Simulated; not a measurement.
# InGa2As3: one candidate of a structure search, part 2 of 3

The task: take a trial cell of InGa2As3 to zero force and stress.

DFT PBE, scalar-relativistic, plane waves, PAW. Earlier steps stand in the parts before.

### Step 3. A loose first relaxation

File input.yaml:

```yaml
crystal:
  lattice:
    - [-1.99237071, 1.99237071, 8.45291304]
    - [1.99237071, -1.99237071, 8.45291304]
    - [1.99237071, 1.99237071, -8.45291304]
  atoms:
    - { symbol: In, position: [0.0, 0.0, 0.0] }
    - { symbol: Ga, position: [0.66666667, 0.66666667, 0.0] }
    - { symbol: Ga, position: [0.33333333, 0.33333333, 0.0] }
    - { symbol: As, position: [0.25, 0.75, 0.5] }
    - { symbol: As, position: [0.91666667, 0.41666667, 0.5] }
    - { symbol: As, position: [0.58333333, 0.08333333, 0.5] }
basis:
  ecutwfc: 420
kpoints:
  mp_grid: { grid: [6, 6, 6] }
hamiltonian:
  xc: pbe
scf:
  occupations: { method: gaussian, width: 0.1 }
  lower_state_search: "off"
output:
  forces: true
  stress: true
  eigenvalues: true
relax:
  adjacent_minimum: "off"
  f_tol: 0.04
  max_steps: 70
  cell: { stress_tol: 0.4 }
```

The run is started by

```
$ dft run input.yaml --threads 1 --pin off --max-ram 2560MiB --backend cpu --events-out ev --progress --plain --runs-dir out
```

The program printed:

```text
Warning: RAYON_NUM_THREADS=1 ignored (pool sized by the plan → 1); use --threads N
basis.fft_grid_basis auto: the FFT boxes are laid along the combinations [[1, 0, 1], [0, 1, 1], [0, 0, 1]] of the cell's own vectors, 3.985, 3.985 and 8.910 Å long. The dense box has 27×27×60 points. Along the cell's own vectors, as sized, it would have 60×60×60, 4.94 times as many. Of the 8 symmetry operations that the crystal satisfies within crystal.symmetry.tolerance (time reversal apart; of a slab, those that keep its plane) the dense box along the cell's own vectors carries 8, and the one as laid loses 6 of those. basis.fft_grid_basis: typed keeps the cell's own vectors: state it where this run's energies or levels are differenced outside the engine with another run's, or held beside a run that keeps those vectors.
Engine: dft, aarch64-unknown-linux-gnu
Pseudopotentials: kind: paw
Pseudopotential: In, paw, valence charge 13, recommended cutoff 420 eV (normal), In.paw
Pseudopotential: Ga, paw, valence charge 13, recommended cutoff 420 eV (normal), Ga.paw
Pseudopotential: As, paw, valence charge 15, recommended cutoff 420 eV (normal), As.paw
Functional definition: PBE
  parameter kappa = 0.804
  parameter beta = 0.06672455060314922
  exchange = pbe_x(kappa = kappa, mu = beta*pi^2/3)
  correlation = pbe_c(beta = beta)
Crystal: 6 atoms, lattice volume = 134.217 Å³
Basis set: ecut = 420 eV, 2625 PW (Γ), FFT grids on a1+a3, a2+a3, a3, exchange–correlation on 54×54×120 points (8 copies of the dense FFT grid, shifted against one another)
Bands: 51, of which v1, the nominal top of the filled ones, is band 42 counted from 1 (41 counted from 0)
Symmetry: 8 space group operations
Space group: I-4m2 (ITA 119), of the structure as read, at distance tolerance 5.1e-5 Å
k-points: 30 of 216 (time reversal used)
Non-local potential: In, projectors of the file, l = 0: 2, l = 1: 2, l = 2: 2, l = 3: 2
Non-local potential: Ga, projectors of the file, l = 0: 2, l = 1: 2, l = 2: 3, l = 3: 1
Non-local potential: As, projectors of the file, l = 0: 2, l = 1: 2, l = 2: 3, l = 3: 1
PAW form: soft (Blöchl's): semilocal exchange-correlation on the pseudo side does not see the compensation charge
PAW one-centre angular grid: In, 590 points (default); XC on 64 Gauss nodes
PAW one-centre angular grid: Ga, 590 points (default); XC on 64 Gauss nodes
PAW one-centre angular grid: As, 590 points (default); XC on 64 Gauss nodes
Initial density: superposition of atomic densities (neutral atoms: chi_scale 0, normalization atom), corrected by the library's trained network
Initial wavefunctions: pseudopotential atomic-orbital guess
Functional: x = pbe(κ = 0.804, μ = 0.2195149727645171), c = pbe(β = 0.06672455060314922)
SCF iter   1: F=—  HF=-27733.201575 eV  |F-HF|=—  |Δ(HF+E_count)|=         —  Δρ=1.46e-3  dr2=4.79e-3  ethr=1.77e-3  ⟨swp⟩=6.7  Hψ=6101  notcnv=0  defer=2
preconditioner: auto → Resta (q_TF=auto, 2.523 Å⁻¹)  ε∞=3.5  [insulator: Δε(μ)=0.618 eV  Ē_g=14.796 eV  σ=0.100 eV  W_gap=1.00  n_scr=42 (ndim 8)  ℏωp=23.6 eV  f_vac=0.070  D(μ)=0.00/eV (n_scr^D=0)  ε∞_Penn≈3.5]
SCF iter   2: F=—  HF=-27733.199617 eV  |F-HF|=—  |Δ(HF+E_count)|=   1.96e-3  Δρ=7.22e-4  dr2=1.21e-3  ethr=5.70e-6  ⟨swp⟩=2.1  Hψ=2023  notcnv=0  defer=4
SCF iter   3: F=—  HF=-27733.199556 eV  |F-HF|=—  |Δ(HF+E_count)|=   6.05e-5  Δρ=2.53e-4  dr2=7.64e-5  ethr=1.44e-6  ⟨swp⟩=2.1  Hψ=2239  notcnv=0  defer=4
SCF iter   4: F=—  HF=-27733.199520 eV  |F-HF|=—  |Δ(HF+E_count)|=   3.60e-5  Δρ=1.10e-4  dr2=2.72e-5  ethr=9.10e-8  ⟨swp⟩=2.0  Hψ=2715  notcnv=0  defer=4
SCF iter   5: F=—  HF=-27733.199533 eV  |F-HF|=—  |Δ(HF+E_count)|=   1.30e-5  Δρ=3.95e-5  dr2=3.67e-6  ethr=3.24e-8  ⟨swp⟩=2.0  Hψ=2221  notcnv=0  defer=4
SCF iter   6: F=—  HF=-27733.199537 eV  |F-HF|=—  |Δ(HF+E_count)|=   3.49e-6  Δρ=2.21e-5  dr2=7.60e-7  ethr=4.37e-9  ⟨swp⟩=2.0  Hψ=2720  notcnv=0  defer=4
SCF iter   7: F=-27733.199537 eV  HF=-27733.199537 eV  |F-HF|=1.07e-7  |Δ(HF+E_count)|=   2.12e-7  Δρ=5.93e-6  dr2=3.54e-8  ethr=1.19e-10  ⟨swp⟩=7.4  Hψ=7862  notcnv=0
SCF 1 converged in 7 iterations: F = -27733.199537 eV  dr2 = 3.54e-8
relax step   1: F+E_penalty+E_count = -27733.19953718 eV  Δ(F+E_penalty+E_count) = +0.000e0 eV  max|allowed force component| = 1.966e0 eV/Å  Δτ_max = 0.0000 Å  P = +11.404 GPa  Ω = 134.217 Å³  (7 SCF iters, dr2 threshold 1.00e-7 eV, accepted)
Crystal: 6 atoms, lattice volume = 151.550 Å³
Basis set: ecut = 420 eV, 2961 PW (Γ), FFT grids on a1+a3, a2+a3, a3, exchange–correlation on 54×54×120 points (8 copies of the dense FFT grid, shifted against one another)
Initial density: handed on by an earlier stage of this run
Initial wavefunctions: those handed on with the density
iter 1 solved again at ethr=1.41e-4 eV; its pass at ethr=3.10e-3 eV (dr2=1.19e-1 eV) is discarded
SCF iter   1: F=—  HF=-27734.031148 eV  |F-HF|=—  |Δ(HF+E_count)|=         —  Δρ=1.17e-2  dr2=1.19e-1  ethr=1.41e-4  ⟨swp⟩=1.4  Hψ=8753  notcnv=0
preconditioner: auto → Resta (q_TF=auto, 2.473 Å⁻¹)  ε∞=3.4  [insulator: Δε(μ)=0.729 eV  Ē_g=14.256 eV  σ=0.100 eV  W_gap=0.62  n_scr=42 (ndim 8)  ℏωp=22.2 eV  f_vac=0.121  D(μ)=0.18/eV (n_scr^D=0)  ε∞_Penn≈3.4]
SCF iter   2: F=—  HF=-27734.023619 eV  |F-HF|=—  |Δ(HF+E_count)|=   7.53e-3  Δρ=6.32e-3  dr2=3.88e-2  ethr=1.41e-4  ⟨swp⟩=2.0  Hψ=1706  notcnv=0
SCF iter   3: F=—  HF=-27734.029617 eV  |F-HF|=—  |Δ(HF+E_count)|=   6.00e-3  Δρ=9.48e-4  dr2=1.82e-3  ethr=4.62e-5  ⟨swp⟩=2.0  Hψ=2900  notcnv=0
SCF iter   4: F=—  HF=-27734.030008 eV  |F-HF|=—  |Δ(HF+E_count)|=   3.91e-4  Δρ=4.72e-4  dr2=4.72e-4  ethr=2.17e-6  ⟨swp⟩=2.0  Hψ=2654  notcnv=0
SCF iter   5: F=—  HF=-27734.030438 eV  |F-HF|=—  |Δ(HF+E_count)|=   4.30e-4  Δρ=1.60e-4  dr2=6.18e-5  ethr=5.62e-7  ⟨swp⟩=2.0  Hψ=2777  notcnv=0
SCF iter   6: F=—  HF=-27734.030520 eV  |F-HF|=—  |Δ(HF+E_count)|=   8.26e-5  Δρ=8.24e-5  dr2=1.49e-5  ethr=7.35e-8  ⟨swp⟩=2.0  Hψ=2791  notcnv=0
SCF iter   7: F=—  HF=-27734.030531 eV  |F-HF|=—  |Δ(HF+E_count)|=   1.02e-5  Δρ=2.73e-5  dr2=9.08e-7  ethr=1.77e-8  ⟨swp⟩=2.0  Hψ=2791  notcnv=0
SCF iter   8: F=-27734.030532 eV  HF=-27734.030532 eV  |F-HF|=3.87e-8  |Δ(HF+E_count)|=   1.29e-6  Δρ=9.33e-6  dr2=1.41e-7  ethr=7.14e-10  ⟨swp⟩=7.7  Hψ=7481  notcnv=0
SCF 2 converged in 8 iterations: F = -27734.030532 eV  dr2 = 1.41e-7
relax step   2: F+E_penalty+E_count = -27734.03053183 eV  Δ(F+E_penalty+E_count) = -8.310e-1 eV  max|allowed force component| = 3.676e-1 eV/Å  Δτ_max = 0.1951 Å  P = +0.755 GPa  Ω = 151.550 Å³  energy of the carried Pulay correction = -4.052e-3 eV  (8 SCF iters, dr2 threshold 6.00e-7 eV, accepted)
Crystal: 6 atoms, lattice volume = 154.215 Å³
Basis set: ecut = 420 eV, 3001 PW (Γ), FFT grids on a1+a3, a2+a3, a3, exchange–correlation on 54×54×120 points (8 copies of the dense FFT grid, shifted against one another)
iter 1 solved again at ethr=8.95e-6 eV; its pass at ethr=3.10e-3 eV (dr2=7.51e-3 eV) is discarded
SCF iter   1: F=—  HF=-27734.058107 eV  |F-HF|=—  |Δ(HF+E_count)|=         —  Δρ=3.52e-3  dr2=7.62e-3  ethr=8.95e-6  ⟨swp⟩=1.9  Hψ=7502  notcnv=0
preconditioner: auto → Resta (q_TF=auto, 2.466 Å⁻¹)  ε∞=3.4  [insulator: Δε(μ)=0.678 eV  Ē_g=14.181 eV  σ=0.100 eV  W_gap=0.63  n_scr=42 (ndim 8)  ℏωp=22.0 eV  f_vac=0.104  D(μ)=0.18/eV (n_scr^D=0)  ε∞_Penn≈3.4]
SCF iter   2: F=—  HF=-27734.057342 eV  |F-HF|=—  |Δ(HF+E_count)|=   7.65e-4  Δρ=1.83e-3  dr2=2.33e-3  ethr=8.95e-6  ⟨swp⟩=1.0  Hψ=1530  notcnv=0
SCF iter   3: F=—  HF=-27734.057448 eV  |F-HF|=—  |Δ(HF+E_count)|=   1.06e-4  Δρ=2.21e-4  dr2=7.94e-5  ethr=2.77e-6  ⟨swp⟩=2.0  Hψ=2340  notcnv=0
SCF iter   4: F=—  HF=-27734.057470 eV  |F-HF|=—  |Δ(HF+E_count)|=   2.12e-5  Δρ=1.10e-4  dr2=2.15e-5  ethr=9.45e-8  ⟨swp⟩=2.0  Hψ=2789  notcnv=0
SCF iter   5: F=—  HF=-27734.057461 eV  |F-HF|=—  |Δ(HF+E_count)|=   8.72e-6  Δρ=3.15e-5  dr2=1.88e-6  ethr=2.56e-8  ⟨swp⟩=2.0  Hψ=2789  notcnv=0
SCF iter   6: F=—  HF=-27734.057463 eV  |F-HF|=—  |Δ(HF+E_count)|=   2.09e-6  Δρ=1.57e-5  dr2=4.43e-7  ethr=7.14e-10  ⟨swp⟩=7.1  Hψ=7958  notcnv=0
SCF iter   7: F=-27734.057463 eV  HF=-27734.057463 eV  |F-HF|=6.08e-9  |Δ(HF+E_count)|=   1.62e-7  Δρ=8.78e-6  dr2=8.74e-8  ethr=5.28e-10  ⟨swp⟩=6.1  Hψ=6633  notcnv=0
SCF 3 converged in 7 iterations: F = -27734.057463 eV  dr2 = 8.74e-8
relax step   3: F+E_penalty+E_count = -27734.05746308 eV  Δ(F+E_penalty+E_count) = -2.693e-2 eV  max|allowed force component| = 5.693e-2 eV/Å  Δτ_max = 0.0498 Å  P = -0.206 GPa  Ω = 154.215 Å³  energy of the carried Pulay correction = -4.632e-3 eV  (7 SCF iters, dr2 threshold 6.00e-7 eV, accepted)
Crystal: 6 atoms, lattice volume = 153.763 Å³
iter 1 solved again at ethr=1.43e-7 eV; its pass at ethr=3.10e-3 eV (dr2=1.20e-4 eV) is discarded
SCF iter   1: F=—  HF=-27734.058258 eV  |F-HF|=—  |Δ(HF+E_count)|=         —  Δρ=4.53e-4  dr2=1.05e-4  ethr=1.43e-7  ⟨swp⟩=3.5  Hψ=7616  notcnv=0
preconditioner: auto → Resta (q_TF=auto, 2.467 Å⁻¹)  ε∞=3.4  [insulator: Δε(μ)=0.688 eV  Ē_g=14.193 eV  σ=0.100 eV  W_gap=0.63  n_scr=42 (ndim 8)  ℏωp=22.0 eV  f_vac=0.099  D(μ)=0.18/eV (n_scr^D=0)  ε∞_Penn≈3.4]
SCF iter   2: F=—  HF=-27734.058251 eV  |F-HF|=—  |Δ(HF+E_count)|=   6.38e-6  Δρ=2.34e-4  dr2=3.26e-5  ethr=1.25e-7  ⟨swp⟩=1.0  Hψ=1530  notcnv=0
SCF iter   3: F=—  HF=-27734.058252 eV  |F-HF|=—  |Δ(HF+E_count)|=   1.29e-6  Δρ=2.81e-5  dr2=1.53e-6  ethr=3.88e-8  ⟨swp⟩=2.2  Hψ=2411  notcnv=0
SCF iter   4: F=—  HF=-27734.058253 eV  |F-HF|=—  |Δ(HF+E_count)|=   1.72e-7  Δρ=1.43e-5  dr2=2.79e-7  ethr=2.41e-10  ⟨swp⟩=7.1  Hψ=8073  notcnv=0
SCF iter   5: F=-27734.058253 eV  HF=-27734.058253 eV  |F-HF|=1.87e-8  |Δ(HF+E_count)|=   3.38e-9  Δρ=4.44e-6  dr2=5.39e-8  ethr=2.41e-10  ⟨swp⟩=5.3  Hψ=5976  notcnv=0
SCF 4 converged in 5 iterations: F = -27734.058253 eV  dr2 = 5.39e-8
relax step   4: F+E_penalty+E_count = -27734.05825269 eV  Δ(F+E_penalty+E_count) = -7.896e-4 eV  max|allowed force component| = 4.836e-3 eV/Å  Δτ_max = 0.0054 Å  P = -0.045 GPa  Ω = 153.763 Å³  energy of the carried Pulay correction = -4.535e-3 eV  (5 SCF iters, dr2 threshold 2.03e-7 eV, accepted)
Basis set: ecut = 420 eV, 3001 PW (Γ), FFT grids on a1+a3, a2+a3, a3, exchange–correlation on 60×60×128 points (8 copies of the dense FFT grid, shifted against one another)
Initial wavefunctions: pseudopotential atomic-orbital guess (no wavefunctions were taken with the density)
iter 1 solved again at ethr=4.22e-7 eV; its pass at ethr=3.10e-3 eV (dr2=3.55e-4 eV) is discarded
SCF iter   1: F=—  HF=-27734.040885 eV  |F-HF|=—  |Δ(HF+E_count)|=         —  Δρ=9.08e-4  dr2=4.56e-5  ethr=4.22e-7  ⟨swp⟩=2.3  Hψ=8711  notcnv=0
preconditioner: auto → Resta (q_TF=auto, 2.467 Å⁻¹)  ε∞=3.4  [insulator: Δε(μ)=0.688 eV  Ē_g=14.195 eV  σ=0.100 eV  W_gap=0.63  n_scr=42 (ndim 8)  ℏωp=22.0 eV  f_vac=0.098  D(μ)=0.18/eV (n_scr^D=0)  ε∞_Penn≈3.4]
SCF iter   2: F=—  HF=-27734.057470 eV  |F-HF|=—  |Δ(HF+E_count)|=   1.66e-2  Δρ=4.60e-4  dr2=9.87e-6  ethr=5.42e-8  ⟨swp⟩=3.0  Hψ=2545  notcnv=0
SCF iter   3: F=—  HF=-27734.063002 eV  |F-HF|=—  |Δ(HF+E_count)|=   5.53e-3  Δρ=8.57e-5  dr2=7.48e-7  ethr=1.18e-8  ⟨swp⟩=3.0  Hψ=2543  notcnv=0
SCF iter   4: F=—  HF=-27734.063194 eV  |F-HF|=—  |Δ(HF+E_count)|=   1.92e-4  Δρ=1.57e-5  dr2=1.71e-7  ethr=8.91e-10  ⟨swp⟩=2.0  Hψ=2341  notcnv=0
SCF iter   5: F=—  HF=-27734.063197 eV  |F-HF|=—  |Δ(HF+E_count)|=   2.93e-6  Δρ=3.57e-6  dr2=3.41e-8  ethr=2.04e-10  ⟨swp⟩=2.0  Hψ=2310  notcnv=0
SCF iter   6: F=—  HF=-27734.063197 eV  |F-HF|=—  |Δ(HF+E_count)|=   1.05e-7  Δρ=1.46e-6  dr2=6.77e-9  ethr=4.05e-11  ⟨swp⟩=2.0  Hψ=1873  notcnv=0
SCF iter   7: F=-27734.063197 eV  HF=-27734.063197 eV  |F-HF|=1.32e-9  |Δ(HF+E_count)|=   8.63e-9  Δρ=4.51e-7  dr2=6.43e-10  ethr=4.57e-12  ⟨swp⟩=4.2  Hψ=4903  notcnv=0
SCF 5 converged in 7 iterations: F = -27734.063197 eV  dr2 = 6.43e-10
relax step   5: F+E_penalty+E_count = -27734.06319666 eV  Δ(F+E_penalty+E_count) = -4.944e-3 eV  max|allowed force component| = 4.432e-3 eV/Å  Δτ_max = 0.0000 Å  P = -0.029 GPa  Ω = 153.763 Å³  stress off target by 3.40e-2 GPa  SCF on the basis re-selected at this cell (its energy is not comparable with the rows above)  (7 SCF iters)
basis re-selected at this cell: Δ(F+E_penalty+E_count) = -4.944e-3 eV, ΔP = +0.016 GPa vs the last step (what re-selecting the basis moved, of the pressure what is left beyond the Pulay correction that the steps carried, after the strain that the cell walked since its last selection, with what the two solves' SCF thresholds leave and, on support functions, any second-order correction that the steps lacked; it is no measure of the basis error at this ecutwfc). The dense FFT grid was sized anew with the basis: this SCF ran on 30×30×64 points, the steps before it on 27×27×60, so part of this shift can come from that change (see relax.cell in the input reference). This SCF's stress stands 3.40e-2 GPa from its target on what of the cell is left free (relax.cell.stress_tol is 4.00e-1 GPa) and its largest allowed force component is 4.43e-3 eV/Å (relax.f_tol is 4.00e-2 eV/Å): within both
SCF converged after 7 iterations
Free energy (F): -27734.063197 eV
Harris-Foulkes:  -27734.063197 eV  (|F-HF|=1.32e-9)
Internal energy: -27734.062293 eV  (E = F + TS)
E sigma→0 (E₀):  -27734.062745 eV
Entropy (-TS):   -0.000904 eV (-0.151 meV/atom)
Fermi energy:    7.413162 eV
--- Per-component energies (eV) ---
  E_band       = -987.949176
  E_kinetic    = 781.578558
  E_local      = -11423.645963  (includes V_loc(G=0)·N_el)
  E_nonlocal   = -794.831736
  E_hartree    = 5666.020092
  E_xc         = -589.369589
  E_vxc        = -450.739688  (∫ρ·V_xc dr)
  E_paw        = -13639.693181  (= ΣΔE_a)
  E_vpaw       = -432.351768  (= ΣTr[D̂ρ^β])
  E_aug_tail   = -0.000177  (compensation charges beyond the density's cutoff)
  E_ewald      = -7734.120298
  E_smearing   = -0.000904  (= −TS)
  E_closure    = 0.000000  (closes the sum)
  Σ components = -27734.063197   (vs F -27734.063197, Δ=0.00e0)
--- Forces (eV/Å), atoms counted from 1 ---
  atom   1  In    -0.00000000    -0.00000000     0.00000000
  atom   2  Ga    -0.00000000    -0.00000000     0.00120376
  atom   3  Ga    -0.00000000    -0.00000000    -0.00120376
  atom   4  As     0.00000000     0.00000000    -0.00000000
  atom   5  As     0.00000000     0.00000000     0.00443187
  atom   6  As     0.00000000     0.00000000    -0.00443187
  max |Σ_I F_I| component: 1.05e-16 eV/Å
--- Stress (GPa, compression-positive) ---
       -0.033983      -0.000000       0.000000
       -0.000000      -0.033983      -0.000000
        0.000000      -0.000000      -0.019508
  P = ⅓ Tr σ = -0.0292 GPa (-0.292 kbar)
--- Band table (eV; the first three rows and the last of 30) ---
  k-point 0: bands = ["-27.7400", "-27.7371", "-27.7371", "-27.7319", "-27.7306", "-27.6475", "-27.6475", "-27.6438", "-27.6438", "-27.6382", "-27.6382", "-27.6315", "-27.6312", "-27.6292", "-27.6291", "-7.4247", "-7.3831", "-7.3555", "-7.3555", "-7.3348", "-7.3348", "-7.3194", "-7.3092", "-7.2906", "-7.2848", "-7.0326", "-6.8979", "-6.8979", "-6.8372", "-6.8276", "-4.7229", "-3.4269", "-3.2623", "2.2706", "2.3610", "5.1533", "5.1533", "5.5900", "5.5900", "7.1592", "7.2885", "7.3898", "7.3898", "8.9569", "9.0388", "9.8358", "10.1944", "11.1522", "11.1522", "11.1826", "14.4713"]
  k-point 1: bands = ["-27.7397", "-27.7372", "-27.7372", "-27.7320", "-27.7305", "-27.6476", "-27.6475", "-27.6436", "-27.6436", "-27.6382", "-27.6381", "-27.6312", "-27.6311", "-27.6293", "-27.6292", "-7.4203", "-7.3827", "-7.3723", "-7.3491", "-7.3397", "-7.3356", "-7.3140", "-7.3069", "-7.2926", "-7.2885", "-7.0116", "-6.9240", "-6.9032", "-6.8365", "-6.8295", "-4.3497", "-3.1987", "-3.0841", "1.8437", "2.0247", "4.4084", "4.4879", "4.7723", "5.4945", "5.6458", "6.4858", "6.5667", "9.6257", "10.1751", "10.3538", "10.6787", "10.8468", "11.0555", "12.1261", "12.5303", "12.5887"]
  k-point 2: bands = ["-27.7390", "-27.7373", "-27.7373", "-27.7322", "-27.7302", "-27.6478", "-27.6476", "-27.6432", "-27.6432", "-27.6384", "-27.6381", "-27.6307", "-27.6307", "-27.6294", "-27.6294", "-7.4272", "-7.3973", "-7.3897", "-7.3342", "-7.3330", "-7.3295", "-7.3068", "-7.3057", "-7.2965", "-7.2954", "-6.9880", "-6.9672", "-6.8835", "-6.8563", "-6.8154", "-3.3880", "-2.7540", "-2.7340", "1.1508", "1.5177", "2.4701", "3.8706", "3.8916", "5.3521", "5.4057", "5.6571", "5.7045", "9.0896", "9.5185", "9.5645", "10.0340", "12.6470", "12.7416", "13.9875", "14.1185", "14.1296"]
  k-point 29: bands = ["-27.7400", "-27.7371", "-27.7371", "-27.7319", "-27.7306", "-27.6475", "-27.6475", "-27.6438", "-27.6438", "-27.6381", "-27.6381", "-27.6314", "-27.6313", "-27.6292", "-27.6291", "-7.4269", "-7.3800", "-7.3550", "-7.3550", "-7.3355", "-7.3355", "-7.3197", "-7.3089", "-7.2906", "-7.2848", "-7.0352", "-6.8978", "-6.8978", "-6.8367", "-6.8276", "-4.4745", "-4.1835", "-2.6038", "1.1216", "4.5940", "4.6437", "4.9217", "4.9217", "6.3043", "6.3043", "6.7190", "6.7190", "8.8042", "8.9665", "9.5655", "9.9680", "10.1063", "10.3992", "12.3565", "12.3565", "12.6094"]
--- Relaxed structure (4 steps of the walk, 4 accepted, 1 SCFs on fresh bases) ---
  F+E_penalty+E_count = -27734.06319666 eV   max|allowed force component| = 4.432e-3 eV/Å   (the final SCF, on the basis selected at the relaxed cell)
  cell:  # Å, volume = 153.7626 Å³
    - [-2.0826725574350538, 2.0826725574350538, 8.862349292205955]
    - [2.0826725574350538, -2.0826725574350538, 8.862349292205955]
    - [2.0826725574350538, 2.0826725574350538, -8.862349292205955]
  atoms:
    - { symbol: In, position: [1.8812014021524514e-19, 1.8812014021524316e-19, -1.8265702792236462e-33] }
    - { symbol: Ga, position: [0.6706163947895825, 0.6706163947895825, -1.5900678735629664e-33] }
    - { symbol: Ga, position: [0.32938360521041776, 0.32938360521041776, -2.8743594362668542e-33] }
    - { symbol: As, position: [0.2500000000000001, 0.75, 0.5] }
    - { symbol: As, position: [0.9079865190435279, 0.40798651904352795, 0.5] }
    - { symbol: As, position: [0.5920134809564723, 0.09201348095647217, 0.5000000000000001] }
```

It took 2.3 min on 1 thread of Arm Neoverse V1, shared host; peak memory 0.49 GiB.

The steps of the relaxation:

| step | E - E(step 1) (eV/cell) | largest force component (eV/Å) | pressure (GPa) | volume (Å³) |
| --- | --- | --- | --- | --- |
| 1 | 0.0000 | 1.9658 | 11.40 | 134.22 |
| 2 | -0.8310 | 0.3676 | 0.76 | 151.55 |
| 3 | -0.8579 | 0.0569 | -0.21 | 154.22 |
| 4 | -0.8587 | 0.0048 | -0.05 | 153.76 |
| 5 | -0.8637 | 0.0044 | -0.03 | 153.76 |

Step 1 is the start. Step 5 repeats the geometry before it on a plane-wave basis chosen anew for that cell, so its energy need not be comparable with the rows above.

Lengths and angles in the start's conventional setting:

|  | before | after | change |
| --- | --- | --- | --- |
| a (Å) | 3.985 | 4.165 | +4.5 % |
| b (Å) | 3.985 | 4.165 | +4.5 % |
| c (Å) | 16.906 | 17.725 | +4.8 % |
| volume (Å³/atom) | 22.37 | 25.63 | +14.6 % |
| shortest distance (Å) | 2.440 | 2.506 | +2.7 % |
| space group (0.01 Å) | I-4m2 | I-4m2 | same |

Forces and stress were held to the start's 8 operations: a distortion of lower symmetry was not tested.

(Continued in part 3 of 3.)
